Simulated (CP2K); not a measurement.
# ZrCl4 (zirconium tetrachloride) at PM6, part 2 of 2

CP2K 2026.2.

## Step 3: The distorted shape

Input file job.inp:

```
&global
  project job
  run_type ENERGY
  print_level MEDIUM
&end global

&force_eval
  method QS
  &dft
    &qs
      method PM6
      eps_default 1.0E-10
      &se
        &coulomb
          cutoff [angstrom] 50
          rc_range [angstrom] 0
        &end coulomb
        &exchange
          cutoff [angstrom] 50
          rc_range [angstrom] 0
        &end exchange
      &end se
    &end qs
    &poisson
      periodic NONE
      poisson_solver ANALYTIC
    &end poisson
    &scf
      scf_guess ATOMIC
      eps_scf 1.0E-06
      max_scf 150
      added_mos 2
      &diagonalization
        algorithm STANDARD
      &end diagonalization
      &mixing
        method DIRECT_P_MIXING
        alpha 0.4
      &end mixing
      &smear ON
        method FERMI_DIRAC
        electronic_temperature [K] 300
      &end smear
    &end scf
    &print
      &moments
        periodic F
        reference COM
        max_moment 1
      &end moments
      &mo ON
        energies T
        occupation_numbers T
        ndigits 6
        &each
          qs_scf 0
        &end each
        add_last NUMERIC
      &end mo
      &hirshfeld OFF
      &end hirshfeld
    &end print
  &end dft
  &subsys
    &cell
      abc 15.9 15.7 15.4
      periodic NONE
    &end cell
    &coord
      Cl     0.202322    -0.166283     2.439708
      Zr     0.312312     0.064517     0.137878
      Cl     1.857692    -1.434703    -0.715362
      Cl    -2.081750    -0.430080    -0.919260
      Cl     0.958572     2.224627    -0.391372
    &end coord
    &topology
      &center_coordinates
      &end center_coordinates
    &end topology
  &end subsys
&end force_eval
```

Started as:

```sh
$ OMP_NUM_THREADS=1 cp2k.psmp -i job.inp -o job.out
```

The program printed:

```text
CP2K| version string:                                       CP2K version 2026.2
 CP2K| Input file name                                                   job.inp

 GLOBAL| Basis set file name                                           BASIS_SET
 GLOBAL| Potential file name                                           POTENTIAL
 GLOBAL| Coordinate file name                                      __STD_INPUT__
 GLOBAL| Method name                                                        CP2K
 GLOBAL| Project name                                                        job
 GLOBAL| Run type                                                         ENERGY
 GLOBAL| FFT library                                                       FFTW3
 GLOBAL| Diagonalization library                                       ScaLAPACK
 GLOBAL| Global print level                                               MEDIUM
 GLOBAL| Total number of message passing processes                             1
 GLOBAL| Number of threads for this process                                    1
 GLOBAL| CPU model name                                                  UNKNOWN

 CELL| Volume [angstrom^3]:                                          3844.302000
 CELL| Vector a [angstrom]:      15.900     0.000     0.000   |a| =    15.900000
 CELL| Vector b [angstrom]:       0.000    15.700     0.000   |b| =    15.700000
 CELL| Vector c [angstrom]:       0.000     0.000    15.400   |c| =    15.400000
 CELL| Angle (b,c), alpha [degree]:                                    90.000000
 CELL| Angle (a,c), beta  [degree]:                                    90.000000
 CELL| Angle (a,b), gamma [degree]:                                    90.000000
 CELL| Numerically orthorhombic:                                             YES
 CELL| Periodicity                                                          NONE

 GENERATE|  Preliminary Number of Bonds generated:                             0
 GENERATE|  Achieved consistency in connectivity generation.

                                   2008 - 2015

 SEMIEMPIRICAL|                             Coulomb Integral cutoff/taper values
 SEMIEMPIRICAL| Cutoff [a.u.]                                             94.486
 SEMIEMPIRICAL| Taper  [a.u.]                                             94.486
 SEMIEMPIRICAL| Range  [a.u.]                                              0.000

 SEMIEMPIRICAL|                            Exchange Integral cutoff/taper values
 SEMIEMPIRICAL| Cutoff [a.u.]                                             94.486
 SEMIEMPIRICAL| Taper  [a.u.]                                             94.486
 SEMIEMPIRICAL| Range  [a.u.]                                              0.000

 ATOMIC KIND INFORMATION

  1. Atomic kind: Cl                                    Number of atoms:       4

     Orbital Basis Set                                           Chlorine_STO-6G

       Number of orbital shell sets:                                           3
       Number of orbital shells:                                               3
       Number of primitive Cartesian functions:                               18
       Number of Cartesian basis functions:                                   10
       Number of spherical basis functions:                                    9
       Norm type:                                                              2

     AE Potential information for                                       Chlorine
       Gaussian exponent of the core charge distribution:               2.040608
       Electronic configuration (s p d ...):                       2   5   0   0

  2. Atomic kind: Zr                                    Number of atoms:       1

     Orbital Basis Set                                          Zirconium_STO-6G

       Number of orbital shell sets:                                           3
       Number of orbital shells:                                               3
       Number of primitive Cartesian functions:                               18
       Number of Cartesian basis functions:                                   10
       Number of spherical basis functions:                                    9
       Norm type:                                                              2

     AE Potential information for                                      Zirconium
       Gaussian exponent of the core charge distribution:               0.951249
       Electronic configuration (s p d ...):                       2   0   2   0

 MOLECULE KIND INFORMATION

 All atoms are their own molecule, skipping detailed information

 TOTAL NUMBERS AND MAXIMUM NUMBERS

  Total number of            - Atomic kinds:                                   2
                             - Atoms:                                          5
                             - Shell sets:                                    15
                             - Shells:                                        15
                             - Primitive Cartesian functions:                 90
                             - Cartesian basis functions:                     50
                             - Spherical basis functions:                     45

  Maximum angular momentum of the orbital basis functions:                     2

 MODULE QUICKSTEP: ATOMIC COORDINATES IN ANGSTROM

   Atom Kind Element         X             Y             Z       Z(eff)     Mass
      1    1 Cl   17      8.264351      7.288755      9.379484   7.0000  35.4530
      2    2 Zr   40      8.374341      7.519555      7.077654   4.0000  91.2240
      3    1 Cl   17      9.919721      6.020335      6.224414   7.0000  35.4530
      4    1 Cl   17      5.980279      7.024958      6.020516   7.0000  35.4530
      5    1 Cl   17      9.020601      9.679665      6.548404   7.0000  35.4530

 SCF PARAMETERS         Density guess:                                    ATOMIC
                        --------------------------------------------------------
                        max_scf:                                             150
                        max_scf_history:                                       0
                        max_diis:                                              4
                        --------------------------------------------------------
                        eps_scf:                                        1.00E-06
                        eps_scf_history:                                0.00E+00
                        eps_diis:                                       1.00E-01
                        eps_eigval:                                     1.00E-05
                        --------------------------------------------------------
                        level_shift [a.u.]:                             0.000000
                        added MOs                                         2    0
                        --------------------------------------------------------
                        Mixing method:                           DIRECT_P_MIXING
                        --------------------------------------------------------
                        Smear method:                                FERMI_DIRAC
                        Electronic temperature [K]:                        300.0
                        Electronic temperature [a.u.]:                  9.50E-04
                        Accuracy threshold:                             1.00E-10
                        --------------------------------------------------------
                        No outer SCF

 PW_GRID| Information for grid number                                          1
 PW_GRID| Cutoff [a.u.]                                                      1.0
 PW_GRID| spherical cutoff:                                                   NO
 PW_GRID|   Bounds   1             -7       7                Points:          15
 PW_GRID|   Bounds   2             -7       7                Points:          15
 PW_GRID|   Bounds   3             -7       7                Points:          15
 PW_GRID| Volume element (a.u.^3)   7.687         Volume (a.u.^3)     25942.6361
 PW_GRID| Grid span                                                    FULLSPACE

 POISSON| Solver                                                        ANALYTIC
 POISSON| Periodicity                                                       NONE

 Extrapolation method: initial_guess

 Number of electrons:                                                         32
 Number of occupied orbitals:                                                 16
 Number of molecular orbitals:                                                18

 Number of orbital functions:                                                 45
 Number of independent orbital functions:                                     45

 SCF WAVEFUNCTION OPTIMIZATION

  Step     Update method      Time    Convergence         Total energy    Change
  ------------------------------------------------------------------------------
     1 P_Mix/Diag. 0.40E+00    0.0     1.91299626       -37.1690510024 -3.72E+01
     2 P_Mix/Diag. 0.40E+00    0.0     1.10970194       -38.0795248798 -9.10E-01
     3 P_Mix/Diag. 0.40E+00    0.0     0.63728778       -38.7060871874 -6.27E-01
     4 P_Mix/Diag. 0.40E+00    0.0     0.35866982       -39.1185023261 -4.12E-01
     5 P_Mix/Diag. 0.40E+00    0.0     0.19465518       -39.3829139529 -2.64E-01
     6 P_Mix/Diag. 0.40E+00    0.0     0.09868292       -39.5497766443 -1.67E-01
     7 DIIS/Diag.  0.66E-02    0.0     0.10958022       -39.6541010565 -1.04E-01
     8 P_Mix/Diag. 0.40E+00    0.0     0.00457305       -39.8258120030 -1.72E-01
     9 DIIS/Diag.  0.22E-03    0.0     0.00511773       -39.8258161258 -4.12E-06
    10 DIIS/Diag.  0.28E-03    0.0     0.00024295       -39.8258276549 -1.15E-05
    11 DIIS/Diag.  0.24E-03    0.0     0.00029053       -39.8258278614 -2.07E-07
    12 DIIS/Diag.  0.18E-03    0.0     0.00903720       -39.8258280586 -1.97E-07
    13 DIIS/Diag.  0.99E-03    0.0     0.00767919       -39.8258157153  1.23E-05
    14 DIIS/Diag.  0.81E-05    0.0     0.00002755       -39.8258284684 -1.28E-05
    15 DIIS/Diag.  0.15E-05    0.0     0.00000339       -39.8258284692 -7.23E-10
    16 DIIS/Diag.  0.56E-06    0.0     0.00000207       -39.8258284692 -1.53E-11
    17 DIIS/Diag.  0.42E-07    0.0     0.00000020       -39.8258284692 -2.59E-12

  *** SCF run converged in    17 steps ***

  Core-core repulsion energy [eV]:                           1559.39196237616056
  Core Hamiltonian energy [eV]:                             -1728.53789080240563
  Two-electron integral energy [eV]:                        -1829.13995490810953
  Electronic energy [eV]:                                   -2643.10786825646028
  Electronic entropic energy:                                  -0.00000000000000
  Fermi energy:                                                -0.11065892241711

  Total energy [eV]:                                        -1083.71590588029994

  Atomic reference energy [eV]:                              1075.53994979671916
  Heat of formation [kcal/mol]:                              -188.54204127506731

 MO| EIGENVALUES AND OCCUPATION NUMBERS
 MO|
 MO|  Index      Eigenvalue [a.u.]        Eigenvalue [eV]             Occupation
 MO|      1              -0.965519             -26.273113               2.000000
 MO|      2              -0.965518             -26.273079               2.000000
 MO|      3              -0.957403             -26.052267               2.000000
 MO|      4              -0.943618             -25.677146               2.000000
 MO|      5              -0.516417             -14.052418               2.000000
 MO|      6              -0.516416             -14.052395               2.000000
 MO|      7              -0.493472             -13.428048               2.000000
 MO|      8              -0.477733             -12.999786               2.000000
 MO|      9              -0.477731             -12.999728               2.000000
 MO|     10              -0.467667             -12.725877               2.000000
 MO|     11              -0.444780             -12.103084               2.000000
 MO|     12              -0.444779             -12.103044               2.000000
 MO|     13              -0.435080             -11.839133               2.000000
 MO|     14              -0.415335             -11.301842               2.000000
 MO|     15              -0.391146             -10.643634               2.000000
 MO|     16              -0.391146             -10.643632               2.000000
 MO|     17              -0.078391              -2.133139               0.000000
 MO|     18               0.009262               0.252037               0.000000
 MO| Sum:                                                              32.000000
 MO| E(Fermi):           -0.110659 a.u.         -3.011182 eV
 MO| Band gap:            0.312755 a.u.          8.510494 eV

 POPULATION ANALYSIS

  # Atom   Element   Kind        Atomic population                    Net charge
       1      Cl        1                 7.170528                     -0.170528
       3      Cl        1                 7.170547                     -0.170547
       4      Cl        1                 7.427382                     -0.427382
       5      Cl        1                 7.170538                     -0.170538
       2      Zr        2                 3.061005                      0.938995
 # Total charge                          32.000000                      0.000000

 SE_DIPOLE| Dipole type                                             non-periodic
 SE_DIPOLE| Moment [a.u.]          -0.93405058      -0.19295927      -0.41237594
 SE_DIPOLE| Moment [Debye]         -2.37411954      -0.49045351      -1.04815498
 SE_DIPOLE| Derivative [a.u.]       0.00000000       0.00000000       0.00000000

 ENERGY| Total FORCE_EVAL ( QS ) energy [hartree]            -39.825828469182760

 MEMORY| Estimated peak process memory [MiB]                                 140

 -------------------------------------------------------------------------------
 ----                             MULTIGRID INFO                            ----
 -------------------------------------------------------------------------------
 total grid count     :          1332              cutoff [a.u.]            1.00

 -------------------------------------------------------------------------------
 -                                                                             -
 -                                T I M I N G                                  -
 -                                                                             -
 -------------------------------------------------------------------------------
 SUBROUTINE                       CALLS  ASD         SELF TIME        TOTAL TIME
                                MAXIMUM       AVERAGE  MAXIMUM  AVERAGE  MAXIMUM
 CP2K                                 1  1.0    0.002    0.002    0.035    0.035
 qs_energies                          1  2.0    0.000    0.000    0.029    0.029
 scf_env_do_scf                       1  3.0    0.000    0.000    0.028    0.028
 scf_env_do_scf_inner_loop           17  4.0    0.001    0.001    0.028    0.028
 qs_scf_new_mos                      17  5.0    0.000    0.000    0.017    0.017
 qs_ks_update_qs_env                 17  5.0    0.000    0.000    0.009    0.009
 rebuild_ks_matrix                   17  6.0    0.000    0.000    0.009    0.009
 build_se_fock_matrix                17  7.0    0.000    0.000    0.008    0.008
 calculate_dm_sparse                 17  6.0    0.000    0.000    0.008    0.008
 cp_dbcsr_plus_fm_fm_t               17  7.0    0.000    0.000    0.008    0.008
 dbcsr_multiply_generic              17  8.0    0.000    0.000    0.006    0.006
 build_fock_matrix_coulomb           17  8.0    0.003    0.003    0.005    0.005
 eigensolver_simple                  17  6.0    0.001    0.001    0.005    0.005
 cp_fm_syevd                         17  7.0    0.004    0.004    0.004    0.004
 make_m2s                            34  9.0    0.000    0.000    0.003    0.003
 -------------------------------------------------------------------------------

 -------------------------------------------------------------------------------
```

Run time: 0.22 s. Hardware: 1 thread of Arm Neoverse V2, shared host.

## Step 4: Summary of results

The summary covers parts 1 to 2.

At PM6:

```
                                                           quantity            value
                                          first shape: total energy     -39.84155 Eh
                                         first shape: dipole moment           0.00 D
                                           first shape: HOMO energy        -11.02 eV
                                           first shape: LUMO energy         -2.06 eV
                                         first shape: HOMO–LUMO gap          8.96 eV
                                     first shape: heat of formation  -198.4 kcal/mol
                                      distorted shape: total energy     -39.82583 Eh
                                     distorted shape: dipole moment           2.64 D
                                       distorted shape: HOMO energy        -10.64 eV
                                       distorted shape: LUMO energy         -2.13 eV
                                     distorted shape: HOMO–LUMO gap          8.51 eV
                                 distorted shape: heat of formation  -188.5 kcal/mol
energy change with the Zr2–Cl4 bond stretched from 2.316 to 2.663 Å         0.428 eV
```

What this shows: With the Zr2–Cl4 bond stretched from 2.316 to 2.663 Å the energy rises by 0.43 eV (41.3 kJ/mol). The first shape isn't relaxed at this level, so the change isn't measured from a minimum.
